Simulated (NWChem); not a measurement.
# the pair CH3LiS···HF, step by step

Aim: the energy (singlet CH4FLiS, B97-D/pcseg-1), then the energy (singlet CH3LiS, B97-D/pcseg-1), then a single-point energy (singlet HF, B97-D/pcseg-1), then the energy (singlet CH3LiS, B97-D/pcseg-1), then the energy (singlet HF, B97-D/pcseg-1) of CH4FLiS and its partners. 

The results are computed with NWChem 7.3.0.

### Step 1. The system as given

CH4FLiS has 8 atoms, charge 0, and is taken as a singlet. The two molecules were placed rigidly side by side, at 1.3 times their contact distance; the pair isn't optimised.

Bond lengths: Li1–S2 2.134 Å, S2–C3 1.823 Å, C3–H4 1.092 Å, C3–H5 1.091 Å, C3–H6 1.092 Å, F7–H8 0.920 Å. Angles: Li1–S2–C3 108.6°, S2–C3–H4 112.0°, S2–C3–H5 108.5°, S2–C3–H6 111.8°, H4–C3–H5 107.8°, H4–C3–H6 108.8°, H5–C3–H6 107.8°.

### Step 2. The energy at B97-D/pcseg-1 (run 1)

File test.nw:

```
start test
title "CH4FLiS energy"
memory stack 880 mb heap 220 mb global 1100 mb
geometry noautosym nocenter noautoz
  Li    -0.501420    -2.340020     1.025000
  S     -1.093720    -0.727620    -0.240800
  C      0.200580     0.554680    -0.193900
  H      1.173780     0.165880    -0.499300
  H     -0.074020     1.348680    -0.890000
  H      0.294780     0.998380     0.799000
  F      0.624420    -1.547110    -4.493270
  H      0.070710    -1.835830    -3.817720
end
basis spherical bse
  * library pcseg-1
end
dft
  xc becke97-d
  grid fine
  convergence energy 1e-08
  iterations 100
  mulliken
  print low
end
task dft energy
```

Launch:

```
$ nwchem test.nw > test.out
```

The log of the run:

```text
[...]
 d= 0,ls=0.0,diis     1   -545.9332786058 -6.47D+02  1.68D-02  5.04D-01     0.9
[...]
 d= 0,ls=0.0,diis    10   -545.9919453992 -1.60D-09  8.22D-07  2.92D-09     7.3
         Total DFT energy =     -545.991945399203
      One electron energy =     -955.287886503206
           Coulomb energy =      353.686307857195
    Exchange-Corr. energy =      -44.973206150150
 Nuclear repulsion energy =      100.586413248212
    Dispersion correction =       -0.003573851255
[...]
      Total Density - Mulliken Population Analysis
     ---------------------------------------------
    Atom       Charge   Shell Charges
 -----------   ------   -------------------------------------------------------
    1 Li   3     2.43   1.99  0.16  0.00  0.18  0.10
    2 S   16    16.57   2.00  1.99  1.20  0.71  5.99  3.29  1.35  0.04
    3 C    6     6.30   1.99  0.75  0.45  2.11  0.97  0.03
    4 H    1     0.90   0.78  0.11  0.02
    5 H    1     0.89   0.77  0.10  0.02
    6 H    1     0.90   0.78  0.11  0.02
    7 F    9     9.29   2.00  0.95  0.94  3.45  1.95  0.01
    8 H    1     0.71   0.64  0.01  0.07
[...]
```

Wall time 8.1 s (1 thread of Intel Xeon 6975P-C (Granite Rapids), shared host); peak memory 0.11 GiB.

### Step 3. CH3LiS: the energy at B97-D/pcseg-1 (run 2)

File nw.nw:

```
start nw
title "CH3LiS B97-D"
memory 2200 mb
geometry units angstrom noautosym nocenter noautoz
  Li   -0.501420   -2.340020    1.025000
  S    -1.093720   -0.727620   -0.240800
  C     0.200580    0.554680   -0.193900
  H     1.173780    0.165880   -0.499300
  H    -0.074020    1.348680   -0.890000
  H     0.294780    0.998380    0.799000
end
basis spherical bse
  * library pcseg-1
end
dft
  xc becke97-d
  mult 1
  grid fine
  convergence energy 1e-08
  maxiter 100
  mulliken
  print low
end
task dft energy
```

Launch:

```
$ nwchem nw.nw > nw.out
```

The log of the run:

```text
[...]
 d= 0,ls=0.0,diis     1   -445.5801704299 -5.10D+02  2.12D-02  2.21D-01     0.7
[...]
 d= 0,ls=0.0,diis    10   -445.6142920581 -9.79D-10  5.68D-07  1.07D-09     5.0
         Total DFT energy =     -445.614292058140
      One electron energy =     -742.142364493211
           Coulomb energy =      266.585258449192
    Exchange-Corr. energy =      -34.167180291426
 Nuclear repulsion energy =       64.113176082412
    Dispersion correction =       -0.003181805108
[...]
      Total Density - Mulliken Population Analysis
     ---------------------------------------------
    Atom       Charge   Shell Charges
 -----------   ------   -------------------------------------------------------
    1 Li   3     2.44   1.99  0.16 -0.00  0.18  0.10
    2 S   16    16.56   2.00  1.99  1.20  0.71  5.99  3.29  1.34  0.04
    3 C    6     6.30   1.99  0.75  0.45  2.11  0.97  0.03
    4 H    1     0.91   0.78  0.11  0.02
    5 H    1     0.89   0.77  0.10  0.02
    6 H    1     0.90   0.78  0.11  0.02
[...]
```

Wall time 5.7 s (1 thread of Intel Xeon 6975P-C (Granite Rapids), shared host); peak memory 0.11 GiB.

### Step 4. HF: the energy at B97-D/pcseg-1 (run 3)

File input.nw:

```
start input
title "FH B97-D"
memory stack 880 mb heap 220 mb global 1100 mb
geometry units bohr noautosym nocenter noautoz
   F    1.17998279  -2.92361418  -8.49104970
   H    0.13362253  -3.46921591  -7.21444522
end
basis spherical bse
   * library pcseg-1
end
dft
   xc becke97-d
   grid fine
   convergence energy 1e-08
   maxiter 100
   mulliken
   print low
end
task dft energy
```

Launch:

```
$ nwchem input.nw > input.out
```

The log of the run:

```text
[...]
 d= 0,ls=0.0,diis     1   -100.3461943229 -1.06D+02  2.89D-02  2.97D-01     0.1
[...]
 d= 0,ls=0.0,diis     7   -100.3730769410 -1.11D-09  3.76D-08  3.97D-12     0.3
         Total DFT energy =     -100.373076940994
      One electron energy =     -150.580820805538
           Coulomb energy =       55.837233716857
    Exchange-Corr. energy =      -10.806460942840
 Nuclear repulsion energy =        5.176972719833
    Dispersion correction =       -0.000001629307
[...]
      Total Density - Mulliken Population Analysis
     ---------------------------------------------
    Atom       Charge   Shell Charges
 -----------   ------   -------------------------------------------------------
    1 F    9     9.28   2.00  0.95  0.94  3.45  1.94  0.01
    2 H    1     0.72   0.64  0.00  0.07
[...]
```

Wall time 0.9 s (1 thread of Intel Xeon 6975P-C (Granite Rapids), shared host); peak memory 0.1 GiB.

### Step 5. CH3LiS among ghost functions: a single-point energy at B97-D/pcseg-1 (with ghost functions) (run 4)

File ch3lis.nw:

```
start ch3lis
title "CH3LiS energy"
memory total 2200 mb
charge 0

geometry noautosym nocenter noautoz
  Li      -0.501420      -2.340020       1.025000
  S       -1.093720      -0.727620      -0.240800
  C        0.200580       0.554680      -0.193900
  H        1.173780       0.165880      -0.499300
  H       -0.074020       1.348680      -0.890000
  H        0.294780       0.998380       0.799000
  bqF      0.624420    -1.547110    -4.493270
  bqH      0.070710    -1.835830    -3.817720
end

basis spherical bse
  Li library pcseg-1
  S library pcseg-1
  C library pcseg-1
  H library pcseg-1
  bqF library F pcseg-1
  bqH library H pcseg-1
end

dft
  xc becke97-d
  grid fine
  convergence energy 1e-08
  iterations 100
  mulliken
  noprint "final vectors analysis"
end

task dft energy
```

Launch:

```
$ nwchem ch3lis.nw > ch3lis.out
```

The log of the run:

```text
[...]
          Wavefunction type:  closed shell.
          No. of atoms     :     8
          No. of electrons :    28
[...]
          Charge           :     0
          Spin multiplicity:     1
[...]
          AO basis - number of functions:    75
[...]
              XC Information
              --------------
                   Becke 97-D Method XC Functional
                  Becke 1997-D Exchange Functional  1.000
                Becke 1997-D Correlation Potential  1.000
[...]
 d= 0,ls=0.0,diis     1   -445.5801724202 -5.10D+02  1.59D-02  2.21D-01     0.9
[...]
 d= 0,ls=0.0,diis    10   -445.6143554495 -9.92D-10  4.23D-07  1.07D-09     7.4
         Total DFT energy =     -445.614355449457
      One electron energy =     -742.137021685955
           Coulomb energy =      266.579455170732
    Exchange-Corr. energy =      -34.166783211538
 Nuclear repulsion energy =       64.113176082412
    Dispersion correction =       -0.003181805108
[...]
      Total Density - Mulliken Population Analysis
     ---------------------------------------------
    Atom       Charge   Shell Charges
 -----------   ------   -------------------------------------------------------
    1 Li   3     2.43   1.99  0.16 -0.00  0.18  0.10
    2 S   16    16.56   2.00  1.99  1.20  0.71  5.99  3.29  1.33  0.04
    3 C    6     6.30   1.99  0.75  0.45  2.11  0.97  0.03
    4 H    1     0.91   0.78  0.11  0.02
    5 H    1     0.89   0.77  0.10  0.02
    6 H    1     0.90   0.78  0.11  0.02
    7 X    0    -0.00   0.00  0.00 -0.00 -0.00  0.00  0.00
    8 X    0     0.00  -0.00  0.00 -0.00
[...]
```

It took 8.1 s on 1 thread of Intel Xeon 6975P-C (Granite Rapids), shared host; peak memory 0.11 GiB.

### Step 6. HF among ghost functions: a single-point energy at B97-D/pcseg-1 (with ghost functions) (run 5)

File struct.nw:

```
start struct
title "FH B97-D"
memory stack 880 mb heap 220 mb global 1100 mb
geometry units angstrom noautosym nocenter noautoz
  F      0.624420    -1.547110    -4.493270
  H      0.070710    -1.835830    -3.817720
  bqLi    -0.501420    -2.340020     1.025000
  bqS     -1.093720    -0.727620    -0.240800
  bqC      0.200580     0.554680    -0.193900
  bqH      1.173780     0.165880    -0.499300
  bqH     -0.074020     1.348680    -0.890000
  bqH      0.294780     0.998380     0.799000
end
basis "ao basis" spherical bse
  F library pcseg-1
  H library pcseg-1
  bqLi library Li pcseg-1
  bqS library S pcseg-1
  bqC library C pcseg-1
  bqH library H pcseg-1
end
dft
  xc becke97-d
  grid fine
  convergence energy 1e-08
  maxiter 100
  mulliken
  print low
end
task dft energy
```

Launch:

```
$ nwchem struct.nw > struct.out
```

The log of the run:

```text
[...]
 d= 0,ls=0.0,diis     1   -100.3464479955 -1.06D+02  7.36D-03  2.97D-01     0.7
[...]
 d= 0,ls=0.0,diis     7   -100.3733535068 -1.11D-09  9.87D-09  4.08D-12     4.7
         Total DFT energy =     -100.373353506813
      One electron energy =     -150.577400041485
           Coulomb energy =       55.833058465218
    Exchange-Corr. energy =      -10.805983402725
 Nuclear repulsion energy =        5.176973101487
    Dispersion correction =       -0.000001629307
[...]
      Total Density - Mulliken Population Analysis
     ---------------------------------------------
    Atom       Charge   Shell Charges
 -----------   ------   -------------------------------------------------------
    1 F    9     9.28   2.00  0.95  0.94  3.45  1.94  0.01
    2 H    1     0.72   0.64  0.00  0.07
    3 X    0     0.00  -0.00 -0.00  0.00 -0.00  0.00
    4 X    0     0.00  -0.00 -0.00  0.00 -0.00 -0.00 -0.00  0.00 -0.00
    5 X    0    -0.00   0.00  0.00 -0.00 -0.00 -0.00 -0.00
    6 X    0     0.00   0.00  0.00 -0.00
    7 X    0     0.00  -0.00  0.00 -0.00
    8 X    0    -0.00  -0.00 -0.00 -0.00
[...]
```

It took 5.4 s on 1 thread of Intel Xeon 6975P-C (Granite Rapids), shared host; peak memory 0.11 GiB.

### Step 7. Outcome

| quantity | value |
| --- | --- |
| run 1, B97-D/pcseg-1: total energy | -545.99195 Eh |
| run 1, B97-D/pcseg-1: dispersion energy | -9.38 kJ/mol |
| CH3LiS: total energy | -445.61429 Eh |
| CH3LiS: dispersion energy | -8.35 kJ/mol |
| HF: total energy | -100.37308 Eh |
| HF: dispersion energy | 0.00 kJ/mol |
| CH3LiS among ghost functions: total energy | -445.61436 Eh |
| CH3LiS among ghost functions: dipole moment | 6.51 D |
| CH3LiS among ghost functions: dispersion energy | -8.35 kJ/mol |
| HF among ghost functions: total energy | -100.37335 Eh |
| HF among ghost functions: dispersion energy | 0.00 kJ/mol |
| interaction energy of the rigid parts CH3LiS and HF (parts in their own basis; closest atoms 3.92 Å apart) | -0.125 eV |
| interaction energy of the rigid parts CH3LiS and HF (parts in the whole basis, counterpoise; closest atoms 3.92 Å apart) | -0.115 eV |

**Reading.** The interaction energy of the rigid parts CH3LiS and HF (parts in their own basis; closest atoms 3.92 Å apart) is −0.12 eV (−2.9 kcal/mol): the parts attract. Without counterpoise this holds the superposition error of the basis. The interaction energy of the rigid parts CH3LiS and HF (parts in the whole basis, counterpoise; closest atoms 3.92 Å apart) is −0.12 eV (−11.1 kJ/mol): the parts attract. The basis-set superposition error is 0.9 kJ/mol. Mulliken charges (CH3LiS) run from -0.56 on S2 to +0.56 on Li1; they depend strongly on the basis.
